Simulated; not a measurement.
# NaCl: energy over volume and cell shape

Program: an electronic-structure code. Level of theory: DFT LDA, scalar-relativistic, plane waves, PAW. These are calculated values, not measurements.

## Step 1: Starting point

The structure is cubic, space group Pm-3m (No. 221). The conventional cell has a = 3.370 Å, b = 3.370 Å, c = 3.370 Å, α = 90.00°, β = 90.00°, γ = 90.00°. Around Na (site symmetry m-3m) lie 8 Cl at 2.92 Å. Cl (site symmetry m-3m) is surrounded by 8 Na at 2.92 Å.

Structure file:

```cif
data_structure
_symmetry_space_group_name_H-M 'Pm-3m'
_symmetry_Int_Tables_number 221
_cell_length_a 3.3697
_cell_length_b 3.3697
_cell_length_c 3.3697
_cell_angle_alpha 90.000
_cell_angle_beta 90.000
_cell_angle_gamma 90.000
_cell_volume 38.26
loop_
_atom_site_label
_atom_site_type_symbol
_atom_site_symmetry_multiplicity
_atom_site_Wyckoff_symbol
_atom_site_fract_x
_atom_site_fract_y
_atom_site_fract_z
_atom_site_occupancy
Na1 Na 1 a 0.00000 0.00000 0.00000 1
Cl1 Cl 1 b 0.50000 0.50000 0.50000 1
```

It goes back to a database entry, which need not be the stable form.

This cell was relaxed beforehand with the same method: volume 19.13 Å³/atom, gap on the mesh 4.00 eV.

## Step 3: Plan of the scan

The energy is mapped over volume and the cell's shape.

- volume per atom: 11 values from 16.84 to 21.43 Å³
- c/a of the conventional cell: 11 values from 0.923 to 1.083

Nothing else is relaxed (symmetry fixes all fractional coordinates). Energies count from the relaxed crystal. Points are written as (first, second).

(The set-up runs are not shown.)

## Step 4: Grid point (19.59 Å³, 1.016)

The input, input.yaml:

```yaml
crystal:
  lattice:
    - [3.3783331124, 0.0, 0.0]
    - [0.0, 3.3783331124, 0.0]
    - [0.0, 0.0, 3.4330621088]
  atoms:
    - { symbol: Na, position: [0.0, 0.0, 0.0] }
    - { symbol: Cl, position: [0.5, 0.5, 0.5] }
basis:
  ecutwfc: 340.0
kpoints:
  mp_grid: { grid: [8, 8, 8] }
hamiltonian:
  xc: lda
scf:
  occupations: { method: gaussian, width: 0.05 }
output:
  forces: true
  stress: true
  eigenvalues: true
```

Command:

```bash
> dft run input.yaml --threads 1 --pin off --max-ram 2048MiB --backend cpu --events-out ev --progress --plain --runs-dir out
```

What time and memory should one allow on 1 thread of Arm Neoverse V2, shared host?

About 1.3 s, with a peak of 0.27 GiB.
